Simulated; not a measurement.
# Li3Si5P: a trial structure relaxed, part 4 of 4

The task: take a trial cell of Li3Si5P to zero force and stress.

DFT PBE, scalar-relativistic, plane waves, PAW. The steps go on from the part before.

### Step 5. Relaxation on the finer mesh

The end of the coarse run is made exact in the group found at a tolerance of 0.06 Å and reduced to its primitive cell.

The input, input.yaml:

```yaml
crystal:
  lattice:
    - [7.3651603186, 0.0, 0.0]
    - [-3.6825801593, 6.3784159388, 0.0]
    - [0.0, 0.0, 4.3801737161]
  atoms:
    - { symbol: Li, position: [0.3333333333, 0.6666666667, 0.0] }
    - { symbol: Li, position: [0.6666666667, 0.3333333333, 0.0] }
    - { symbol: Li, position: [0.0, 0.0, 0.5] }
    - { symbol: Si, position: [0.5, 0.0, 0.0] }
    - { symbol: Si, position: [0.0, 0.5, 0.0] }
    - { symbol: Si, position: [0.5, 0.5, 0.0] }
    - { symbol: Si, position: [0.3333333333, 0.6666666667, 0.5] }
    - { symbol: Si, position: [0.6666666667, 0.3333333333, 0.5] }
    - { symbol: P, position: [0.0, 0.0, 0.0] }
basis:
  ecutwfc: 420
kpoints:
  mp_grid: { grid: [6, 6, 8] }
hamiltonian:
  xc: pbe
scf:
  occupations: { method: gaussian, width: 0.1 }
output:
  forces: true
  stress: true
  eigenvalues: true
  write_density: true
  write_potential: true
  elf: true
  volumetric_format: npy
relax:
  adjacent_minimum: "off"
  f_tol: 0.01
  max_steps: 80
  cell: { stress_tol: 0.05 }
```

Run with:

```
$ dft run input.yaml --threads 1 --pin off --max-ram 2048MiB --backend cpu --events-out ev --progress --plain --runs-dir out
```

Log:

```text
Warning: RAYON_NUM_THREADS=1 ignored (pool sized by the plan → 1); use --threads N
Engine: dft, aarch64-unknown-linux-gnu
Pseudopotentials: kind: paw
Pseudopotential: Li, paw, valence charge 3, recommended cutoff 420 eV (normal), Li.paw
Pseudopotential: Si, paw, valence charge 4, recommended cutoff 420 eV (normal), Si.paw
Pseudopotential: P, paw, valence charge 5, recommended cutoff 420 eV (normal), P.paw
Functional definition: PBE
  parameter kappa = 0.804
  parameter beta = 0.06672455060314922
  exchange = pbe_x(kappa = kappa, mu = beta*pi^2/3)
  correlation = pbe_c(beta = beta)
Crystal: 9 atoms, lattice volume = 205.772 Å³
Basis set: ecut = 420 eV, 4059 PW (Γ), exchange–correlation on 100×100×60 points (8 copies of the dense FFT grid, shifted against one another)
Bands: 26, of which v1, the nominal top of the filled ones, is band 17 counted from 1 (16 counted from 0)
Symmetry: 24 space group operations
Space group: P6/mmm (ITA 191), of the structure as read, at distance tolerance 5.9e-5 Å
k-points: 35 of 288
Non-local potential: Li, projectors of the file, l = 0: 3, l = 1: 2, l = 2: 1
Non-local potential: Si, projectors of the file, l = 0: 2, l = 1: 2, l = 2: 2
Non-local potential: P, projectors of the file, l = 0: 2, l = 1: 2, l = 2: 2
PAW form: soft (Blöchl's): semilocal exchange-correlation on the pseudo side does not see the compensation charge
PAW one-centre angular grid: Li, 110 points (default); XC on 64 Gauss nodes
PAW one-centre angular grid: Si, 110 points (default); XC on 64 Gauss nodes
PAW one-centre angular grid: P, 110 points (default); XC on 64 Gauss nodes
Initial density: superposition of atomic densities (neutral atoms: chi_scale 0, normalization atom), corrected by the library's trained network
Initial wavefunctions: pseudopotential atomic-orbital guess
Functional: x = pbe(κ = 0.804, μ = 0.2195149727645171), c = pbe(β = 0.06672455060314922)
SCF iter   1: F=—  HF=-4538.577321 eV  |F-HF|=—  |Δ(HF+E_count)|=         —  Δρ=3.03e-3  dr2=7.46e-2  ethr=1.77e-3  ⟨swp⟩=8.4  Hψ=5421  notcnv=0
preconditioner: auto → Kerker (q_TF=auto, 2.021 Å⁻¹)  [metal: Δε(μ)=0.022 eV  Ē_g=5.983 eV  σ=0.100 eV  W_gap=0.12  n_scr=32 (ndim 8)  ℏωp=13.7 eV  f_vac=0.000  D(μ)=6.05/eV (n_scr^D=44)]
SCF iter   2: F=—  HF=-4538.570870 eV  |F-HF|=—  |Δ(HF+E_count)|=   6.45e-3  Δρ=1.72e-3  dr2=2.28e-2  ethr=2.19e-4  ⟨swp⟩=1.9  Hψ=1307  notcnv=0  defer=3
SCF iter   3: F=—  HF=-4538.568711 eV  |F-HF|=—  |Δ(HF+E_count)|=   2.16e-3  Δρ=3.53e-4  dr2=1.05e-3  ethr=6.70e-5  ⟨swp⟩=2.1  Hψ=1128  notcnv=0  defer=3
SCF iter   4: F=—  HF=-4538.568710 eV  |F-HF|=—  |Δ(HF+E_count)|=   1.20e-6  Δρ=1.51e-4  dr2=1.57e-4  ethr=3.10e-6  ⟨swp⟩=2.3  Hψ=1171  notcnv=0  defer=3
SCF iter   5: F=—  HF=-4538.568733 eV  |F-HF|=—  |Δ(HF+E_count)|=   2.31e-5  Δρ=5.16e-5  dr2=1.47e-5  ethr=4.62e-7  ⟨swp⟩=2.0  Hψ=1298  notcnv=0  defer=3
SCF iter   6: F=—  HF=-4538.568865 eV  |F-HF|=—  |Δ(HF+E_count)|=   1.32e-4  Δρ=1.40e-5  dr2=9.02e-7  ethr=4.32e-8  ⟨swp⟩=2.5  Hψ=1387  notcnv=0  defer=3
SCF iter   7: F=—  HF=-4538.568865 eV  |F-HF|=—  |Δ(HF+E_count)|=   4.85e-7  Δρ=4.31e-6  dr2=1.02e-7  ethr=2.94e-10  ⟨swp⟩=15.7  Hψ=7513  notcnv=0
SCF iter   8: F=-4538.568865 eV  HF=-4538.568865 eV  |F-HF|=6.72e-10  |Δ(HF+E_count)|=   9.08e-8  Δρ=1.11e-6  dr2=7.47e-9  ethr=2.94e-10  ⟨swp⟩=8.1  Hψ=4780  notcnv=0
SCF 1 converged in 8 iterations: F = -4538.568865 eV  dr2 = 7.47e-9
relax step   1: F+E_penalty+E_count = -4538.56886510 eV  Δ(F+E_penalty+E_count) = +0.000e0 eV  max|allowed force component| = 1.850e-17 eV/Å  Δτ_max = 0.0000 Å  P = +0.154 GPa  Ω = 205.772 Å³  (8 SCF iters, dr2 threshold 1.00e-7 eV, accepted)
Crystal: 9 atoms, lattice volume = 206.122 Å³
Initial density: handed on by an earlier stage of this run
Initial wavefunctions: those handed on with the density
iter 1 solved again at ethr=6.11e-7 eV; its pass at ethr=3.10e-3 eV (dr2=2.08e-4 eV) is discarded
SCF iter   1: F=—  HF=-4538.569840 eV  |F-HF|=—  |Δ(HF+E_count)|=         —  Δρ=2.01e-4  dr2=2.30e-4  ethr=6.11e-7  ⟨swp⟩=2.1  Hψ=5058  notcnv=0
preconditioner: auto → Kerker (q_TF=auto, 2.020 Å⁻¹)  [metal: Δε(μ)=0.026 eV  Ē_g=5.967 eV  σ=0.100 eV  W_gap=0.14  n_scr=32 (ndim 8)  ℏωp=13.7 eV  f_vac=0.000  D(μ)=5.97/eV (n_scr^D=44)]
SCF iter   2: F=—  HF=-4538.569960 eV  |F-HF|=—  |Δ(HF+E_count)|=   1.20e-4  Δρ=1.17e-4  dr2=7.99e-5  ethr=6.11e-7  ⟨swp⟩=1.0  Hψ=910  notcnv=0
SCF iter   3: F=—  HF=-4538.569943 eV  |F-HF|=—  |Δ(HF+E_count)|=   1.71e-5  Δρ=1.56e-5  dr2=1.04e-6  ethr=2.35e-7  ⟨swp⟩=2.5  Hψ=1308  notcnv=0
iter 4 did not close the SCF: its close was put off for the readings that it lacked (scf_convergence_deferred on its scf_iter line)
SCF iter   4: F=-4538.569943 eV  HF=-4538.569943 eV  |F-HF|=2.73e-8  |Δ(HF+E_count)|=   1.20e-7  Δρ=5.36e-6  dr2=7.66e-8  ethr=3.04e-9  ⟨swp⟩=2.0  Hψ=1401  notcnv=0
iter 5 did not close the SCF: its close was put off for the readings that it lacked (scf_convergence_deferred on its scf_iter line)
SCF iter   5: F=-4538.569943 eV  HF=-4538.569943 eV  |F-HF|=9.71e-10  |Δ(HF+E_count)|=   4.00e-8  Δρ=1.32e-6  dr2=5.88e-9  ethr=2.25e-10  ⟨swp⟩=2.8  Hψ=1512  notcnv=0
SCF iter   6: F=-4538.569943 eV  HF=-4538.569943 eV  |F-HF|=2.00e-11  |Δ(HF+E_count)|=   3.20e-9  Δρ=2.63e-7  dr2=3.24e-10  ethr=1.73e-11  ⟨swp⟩=6.9  Hψ=5882  notcnv=0
SCF 2 converged in 6 iterations: F = -4538.569943 eV  dr2 = 3.24e-10
relax step   2: F+E_penalty+E_count = -4538.56994297 eV  Δ(F+E_penalty+E_count) = -1.078e-3 eV  max|allowed force component| = 6.065e-17 eV/Å  Δτ_max = 0.0000 Å  P = +0.079 GPa  Ω = 206.122 Å³  energy of the carried Pulay correction = -2.019e-5 eV  (6 SCF iters, dr2 threshold 7.12e-7 eV, accepted)
Crystal: 9 atoms, lattice volume = 206.543 Å³
iter 1 solved again at ethr=2.72e-7 eV; its pass at ethr=3.10e-3 eV (dr2=9.26e-5 eV) is discarded
SCF iter   1: F=—  HF=-4538.570047 eV  |F-HF|=—  |Δ(HF+E_count)|=         —  Δρ=1.47e-4  dr2=1.03e-4  ethr=2.72e-7  ⟨swp⟩=3.0  Hψ=5144  notcnv=0
preconditioner: auto → Kerker (q_TF=auto, 2.020 Å⁻¹)  [metal: Δε(μ)=0.022 eV  Ē_g=5.959 eV  σ=0.100 eV  W_gap=0.12  n_scr=32 (ndim 8)  ℏωp=13.7 eV  f_vac=0.000  D(μ)=5.99/eV (n_scr^D=44)]
SCF iter   2: F=—  HF=-4538.570184 eV  |F-HF|=—  |Δ(HF+E_count)|=   1.37e-4  Δρ=8.65e-5  dr2=3.79e-5  ethr=2.72e-7  ⟨swp⟩=1.0  Hψ=910  notcnv=0
SCF iter   3: F=—  HF=-4538.570173 eV  |F-HF|=—  |Δ(HF+E_count)|=   1.03e-5  Δρ=1.42e-5  dr2=7.25e-7  ethr=1.11e-7  ⟨swp⟩=2.8  Hψ=1426  notcnv=0
iter 4 did not close the SCF: its close was put off for the readings that it lacked (scf_convergence_deferred on its scf_iter line)
SCF iter   4: F=-4538.570174 eV  HF=-4538.570174 eV  |F-HF|=3.75e-8  |Δ(HF+E_count)|=   2.32e-7  Δρ=4.33e-6  dr2=5.34e-8  ethr=2.13e-9  ⟨swp⟩=2.8  Hψ=1517  notcnv=0
iter 5 did not close the SCF: its close was put off for the readings that it lacked (scf_convergence_deferred on its scf_iter line)
SCF iter   5: F=-4538.570174 eV  HF=-4538.570174 eV  |F-HF|=3.45e-9  |Δ(HF+E_count)|=   4.56e-8  Δρ=1.14e-6  dr2=4.76e-9  ethr=1.57e-10  ⟨swp⟩=2.8  Hψ=1561  notcnv=0
SCF iter   6: F=-4538.570174 eV  HF=-4538.570174 eV  |F-HF|=3.27e-10  |Δ(HF+E_count)|=   4.84e-9  Δρ=3.10e-7  dr2=4.87e-10  ethr=1.40e-11  ⟨swp⟩=7.1  Hψ=5777  notcnv=0
SCF 3 converged in 6 iterations: F = -4538.570174 eV  dr2 = 4.87e-10
relax step   3: F+E_penalty+E_count = -4538.57017360 eV  Δ(F+E_penalty+E_count) = -2.306e-4 eV  max|allowed force component| = 7.401e-17 eV/Å  Δτ_max = 0.0000 Å  P = +0.007 GPa  Ω = 206.543 Å³  energy of the carried Pulay correction = -4.405e-5 eV  (6 SCF iters, dr2 threshold 1.29e-7 eV, accepted)
Initial wavefunctions: pseudopotential atomic-orbital guess (no wavefunctions were taken with the density)
iter 1 solved again at ethr=1.66e-6 eV; its pass at ethr=3.10e-3 eV (dr2=5.64e-4 eV) is discarded
SCF iter   1: F=—  HF=-4538.570059 eV  |F-HF|=—  |Δ(HF+E_count)|=         —  Δρ=1.72e-5  dr2=2.35e-8  ethr=1.66e-6  ⟨swp⟩=3.1  Hψ=7524  notcnv=0
eigensolver tolerance schedule: the retry pair's looser diagonalisation over-reported the residual by 24049.00 of it (diagonalisation noise at an unbounded share of the residual, at the tolerance the schedule requests for it); recorded, not acted on — ethr = c·dr2/N_el stays at c = 1.0e-1
preconditioner: auto → Kerker (q_TF=auto, 2.020 Å⁻¹)  [metal: Δε(μ)=0.023 eV  Ē_g=5.960 eV  σ=0.100 eV  W_gap=0.13  n_scr=32 (ndim 8)  ℏωp=13.7 eV  f_vac=0.000  D(μ)=5.99/eV (n_scr^D=44)]
SCF iter   2: F=—  HF=-4538.570215 eV  |F-HF|=—  |Δ(HF+E_count)|=   1.56e-4  Δρ=8.64e-6  dr2=4.86e-9  ethr=6.90e-11  ⟨swp⟩=3.9  Hψ=2233  notcnv=0
SCF iter   3: F=—  HF=-4538.570218 eV  |F-HF|=—  |Δ(HF+E_count)|=   3.53e-6  Δρ=3.97e-6  dr2=1.23e-9  ethr=1.43e-11  ⟨swp⟩=1.5  Hψ=985  notcnv=0
iter 4 did not close the SCF: its close was put off for the readings that it lacked (scf_convergence_deferred on its scf_iter line)
SCF iter   4: F=-4538.570219 eV  HF=-4538.570219 eV  |F-HF|=7.64e-11  |Δ(HF+E_count)|=   9.34e-7  Δρ=1.19e-7  dr2=4.72e-11  ethr=3.63e-12  ⟨swp⟩=2.9  Hψ=1502  notcnv=0
iter 5 did not close the SCF: its close was put off for the readings that it lacked (scf_convergence_deferred on its scf_iter line)
SCF iter   5: F=-4538.570219 eV  HF=-4538.570219 eV  |F-HF|=1.27e-11  |Δ(HF+E_count)|=  7.55e-11  Δρ=3.67e-8  dr2=7.73e-12  ethr=1.00e-12  ⟨swp⟩=1.1  Hψ=915  notcnv=0
iter 6 did not close the SCF: its close was put off for the readings that it lacked (scf_convergence_deferred on its scf_iter line)
SCF iter   6: F=-4538.570219 eV  HF=-4538.570219 eV  |F-HF|=9.09e-13  |Δ(HF+E_count)|=  1.36e-11  Δρ=2.57e-8  dr2=1.33e-12  ethr=1.00e-12  ⟨swp⟩=1.1  Hψ=914  notcnv=0
iter 7 did not close the SCF: its close was put off for the readings that it lacked (scf_convergence_deferred on its scf_iter line)
SCF iter   7: F=-4538.570219 eV  HF=-4538.570219 eV  |F-HF|=2.73e-12  |Δ(HF+E_count)|=  2.73e-12  Δρ=1.52e-8  dr2=3.62e-13  ethr=1.00e-12  ⟨swp⟩=1.0  Hψ=911  notcnv=0
SCF iter   8: F=-4538.570219 eV  HF=-4538.570219 eV  |F-HF|=2.73e-12  |Δ(HF+E_count)|=  9.09e-13  Δρ=5.27e-9  dr2=3.84e-14  ethr=1.00e-12  ⟨swp⟩=6.3  Hψ=4667  notcnv=0
SCF 4 converged in 8 iterations: F = -4538.570219 eV  dr2 = 3.84e-14
relax step   4: F+E_penalty+E_count = -4538.57021932 eV  Δ(F+E_penalty+E_count) = -4.573e-5 eV  max|allowed force component| = 5.577e-17 eV/Å  Δτ_max = 0.0000 Å  P = +0.007 GPa  Ω = 206.543 Å³  stress off target by 7.71e-3 GPa  SCF on the basis re-selected at this cell (its energy is not comparable with the rows above)  (8 SCF iters)
basis re-selected at this cell: Δ(F+E_penalty+E_count) = -4.573e-5 eV, ΔP = +0.000 GPa vs the last step (what re-selecting the basis moved, of the pressure what is left beyond the Pulay correction that the steps carried, after the strain that the cell walked since its last selection, with what the two solves' SCF thresholds leave and, on support functions, any second-order correction that the steps lacked; it is no measure of the basis error at this ecutwfc). This SCF's stress stands 7.71e-3 GPa from its target on what of the cell is left free (relax.cell.stress_tol is 5.00e-2 GPa) and its largest allowed force component is 5.58e-17 eV/Å (relax.f_tol is 1.00e-2 eV/Å): within both
SCF converged after 8 iterations
Free energy (F): -4538.570219 eV
Harris-Foulkes:  -4538.570219 eV  (|F-HF|=2.73e-12)
Internal energy: -4538.540244 eV  (E = F + TS)
E sigma→0 (E₀):  -4538.555232 eV
Entropy (-TS):   -0.029976 eV (-3.331 meV/atom)
Fermi energy:    2.732211 eV
--- Per-component energies (eV) ---
  E_band       = -283.200341
  E_kinetic    = 318.174155
  E_local      = -772.113350  (includes V_loc(G=0)·N_el)
  E_nonlocal   = 66.246770
  E_hartree    = 240.004628
  E_xc         = -359.477572
  E_vxc        = -321.759906  (∫ρ·V_xc dr)
  E_paw        = -3192.119381  (= ΣΔE_a)
  E_vpaw       = -53.757363  (= ΣTr[D̂ρ^β])
  E_aug_tail   = 0.000095  (compensation charges beyond the density's cutoff)
  E_ewald      = -839.255589
  E_smearing   = -0.029976  (= −TS)
  E_closure    = -0.000000  (closes the sum)
  Σ components = -4538.570219   (vs F -4538.570219, Δ=0.00e0)
--- Forces (eV/Å), atoms counted from 1 ---
  atom   1  Li     0.00000000    -0.00000000     0.00000000
  atom   2  Li     0.00000000     0.00000000     0.00000000
  atom   3  Li     0.00000000     0.00000000     0.00000000
  atom   4  Si    -0.00000000     0.00000000     0.00000000
  atom   5  Si    -0.00000000     0.00000000     0.00000000
  atom   6  Si     0.00000000     0.00000000     0.00000000
  atom   7  Si    -0.00000000     0.00000000     0.00000000
  atom   8  Si    -0.00000000    -0.00000000     0.00000000
  atom   9  P      0.00000000     0.00000000     0.00000000
  max |Σ_I F_I| component: 3.01e-17 eV/Å
--- Stress (GPa, compression-positive) ---
        0.007705       0.000000       0.000000
        0.000000       0.007705       0.000000
        0.000000       0.000000       0.006510
  P = ⅓ Tr σ = 0.0073 GPa (0.073 kbar)
--- Band table (eV; the first three rows and the last of 35) ---
  k-point 0: bands = ["-42.2883", "-42.2871", "-41.8463", "-6.5266", "-5.2833", "-4.2551", "-4.1394", "-4.1394", "-0.7491", "-0.1795", "-0.1795", "0.0094", "1.4778", "2.1553", "2.3998", "2.3998", "3.6669", "3.7214", "3.7214", "4.1739", "4.1739", "5.0168", "5.2159", "5.2159", "6.4337", "6.4337"]
  k-point 1: bands = ["-42.2882", "-42.2871", "-41.8462", "-6.4439", "-5.2850", "-4.2180", "-4.0732", "-4.0732", "-1.7533", "-0.0914", "-0.0914", "0.9660", "1.0964", "2.1623", "2.4614", "2.4614", "2.5757", "2.5757", "4.3968", "5.0516", "5.2540", "5.2540", "5.3417", "5.3417", "5.6619", "5.6619"]
  k-point 2: bands = ["-42.2881", "-42.2869", "-41.8461", "-6.2113", "-5.2718", "-4.1206", "-3.8966", "-3.8966", "-2.9093", "0.1555", "0.1555", "0.1869", "1.4311", "1.4311", "1.9477", "2.6259", "2.6259", "2.7216", "4.4921", "4.4921", "5.1394", "5.3521", "5.3521", "5.8248", "6.4681", "6.4681"]
  k-point 34: bands = ["-42.2872", "-42.2872", "-41.8460", "-5.6235", "-4.4837", "-4.4837", "-4.3406", "-4.3406", "-3.5448", "0.1020", "0.5901", "0.5901", "1.5239", "1.5239", "2.0955", "2.2369", "2.5577", "2.5577", "2.9051", "3.6280", "4.2382", "4.2382", "6.4952", "6.5001", "6.5001", "7.0629"]
--- Relaxed structure (3 steps of the walk, 3 accepted, 1 SCFs on fresh bases) ---
  F+E_penalty+E_count = -4538.57021932 eV   max|allowed force component| = 5.577e-17 eV/Å   (the final SCF, on the basis selected at the relaxed cell)
  cell:  # Å, volume = 206.5427 Å³
    - [7.364525199732958, 0.0, 0.0]
    - [-3.682262599866479, 6.377865909779409, 0.0]
    - [0.0, 0.0, 4.397337129166118]
  atoms:
    - { symbol: Li, position: [0.3333333333333333, 0.6666666666666667, 0.0] }
    - { symbol: Li, position: [0.6666666666666667, 0.3333333333333333, 0.0] }
    - { symbol: Li, position: [-8.097382092026967e-35, -6.989464485101234e-36, 0.49999999999999994] }
    - { symbol: Si, position: [0.5, 3.075364373444562e-36, 0.0] }
    - { symbol: Si, position: [0.0, 0.5, 0.0] }
    - { symbol: Si, position: [0.5, 0.5, 0.0] }
    - { symbol: Si, position: [0.3333333333333333, 0.6666666666666667, 0.49999999999999994] }
    - { symbol: Si, position: [0.6666666666666667, 0.3333333333333333, 0.49999999999999994] }
    - { symbol: P, position: [7.592133365211141e-35, -6.989464485101234e-36, 0.0] }
```

It took 61 s on 1 thread of Arm Neoverse V1, shared host; peak memory 0.5 GiB.

Step by step:

```csv
step,energy from step 1 (eV/cell),largest force component (eV/Å),pressure (GPa),volume (Å³)
1,0.0000,0.0000,0.15,205.77
2,-0.0011,0.0000,0.08,206.12
3,-0.0013,0.0000,0.01,206.54
4,-0.0014,0.0000,0.01,206.54
```

Step 1 is the start. Step 4 repeats the geometry before it on a plane-wave basis chosen anew for that cell, so its energy need not be comparable with the rows above.

|  | before | after | change |
| --- | --- | --- | --- |
| a (Å) | 7.365 | 7.365 | 0.0 % |
| b (Å) | 7.365 | 7.365 | 0.0 % |
| c (Å) | 4.380 | 4.397 | +0.4 % |
| volume (Å³/atom) | 22.86 | 22.95 | +0.4 % |
| shortest distance (Å) | 2.126 | 2.126 | 0.0 % |
| space group (0.01 Å) | P6/mmm | P6/mmm | same |

Forces and stress were held to the start's 24 operations: a distortion of lower symmetry was not tested.

Density in a lattice plane of the grid's cell (edges 7.36 and 7.36 Å, at 0.000 of the third edge), which holds Li and Si and P.

Ten even steps from '0' (0.03 e/Å³) to '9' (7.88 e/Å³):
```
000000000000000000000000
000000000000000000000000
000000000000000000000000
000000000000000000000000
000000000100000000000000
000000016610000000000000
000000169300000000000000
000000021000000000000000
000000000000000000000000
000000000000000000000000
000000000000000000000000
000000000000000012000000
000000000000000396100000
000000000000001661000000
000000000000000100000000
000000000000000000000000
000000000000000000000000
000000000000000000000000
000000000000000000000000
000000000000000000000000
```
Columns run along the first of these edges and rows up along the second, over one cell in 24 and 20 even steps from the bottom left corner. Atoms in the plane (fractional): Li at (0.33, 0.67), Li at (0.67, 0.33), Si at (0.50, 0.00), Si at (0.00, 0.50), Si at (0.50, 0.50), P at (0.00, 1.00).

ELF in the same plane.

Values, 12 rows by 12 columns:
```
0.53 0.73 0.31 0.26 0.76 0.73 0.73 0.75 0.26 0.31 0.73 0.55
0.66 0.31 0.13 0.32 0.72 0.79 0.72 0.33 0.13 0.31 0.65 0.73
0.22 0.26 0.32 0.15 0.12 0.09 0.16 0.32 0.25 0.21 0.31 0.31
0.59 0.76 0.72 0.12 0.94 0.14 0.70 0.76 0.59 0.25 0.13 0.26
0.59 0.73 0.79 0.09 0.14 0.74 0.73 0.60 0.76 0.32 0.33 0.75
0.74 0.73 0.72 0.16 0.70 0.73 0.71 0.73 0.70 0.16 0.72 0.73
0.59 0.75 0.33 0.32 0.76 0.60 0.73 0.74 0.14 0.09 0.79 0.73
0.59 0.26 0.13 0.25 0.59 0.76 0.70 0.14 0.94 0.12 0.72 0.76
0.22 0.31 0.31 0.21 0.25 0.32 0.16 0.09 0.12 0.15 0.32 0.26
0.66 0.73 0.65 0.31 0.13 0.33 0.72 0.79 0.72 0.32 0.13 0.31
0.53 0.55 0.73 0.31 0.26 0.75 0.73 0.73 0.76 0.26 0.31 0.73
0.03 0.53 0.66 0.22 0.59 0.59 0.74 0.59 0.59 0.22 0.66 0.53
```
Columns run along the first of these edges and rows up along the second, over one cell in 12 and 12 even steps from the bottom left corner. Atoms in the plane (fractional): Li at (0.33, 0.67), Li at (0.67, 0.33), Si at (0.50, 0.00), Si at (0.00, 0.50), Si at (0.50, 0.50), P at (0.00, 1.00).

Both are smooth fields of the valence electrons: close to the nuclei they are not physical.

Maxima of ELF outside the ion cores: 0.95 on the P–Li line, 1.0 Å from P; 0.89 beside Si, off the lines to its neighbours, 1.0 Å from Si.

### Step 6. Outcome

This closing draws on all 4 parts. Changes of volume or cell count from the first structure of part 1.

| quantity | value |
| --- | --- |
| symmetry at the end (tolerance 0.05 Å) | space group P6/mmm (No. 191) |
| conventional cell | a = 7.365 Å, b = 7.365 Å, c = 4.397 Å, α = 90.00°, β = 90.00°, γ = 120.00° |
| volume | 22.95 Å³/atom |
| energy over the elements, black P | +1.14 eV/atom |
| gap on the mesh | none (metal) |

In words: The space group P6/mmm (No. 191) is kept, and the volume per atom shrinks by 29.2 % from the first guess. The formation energy is positive, so the separate elements lie lower. No finished test with a distortion of lower symmetry is shown, so the end may be a saddle point.
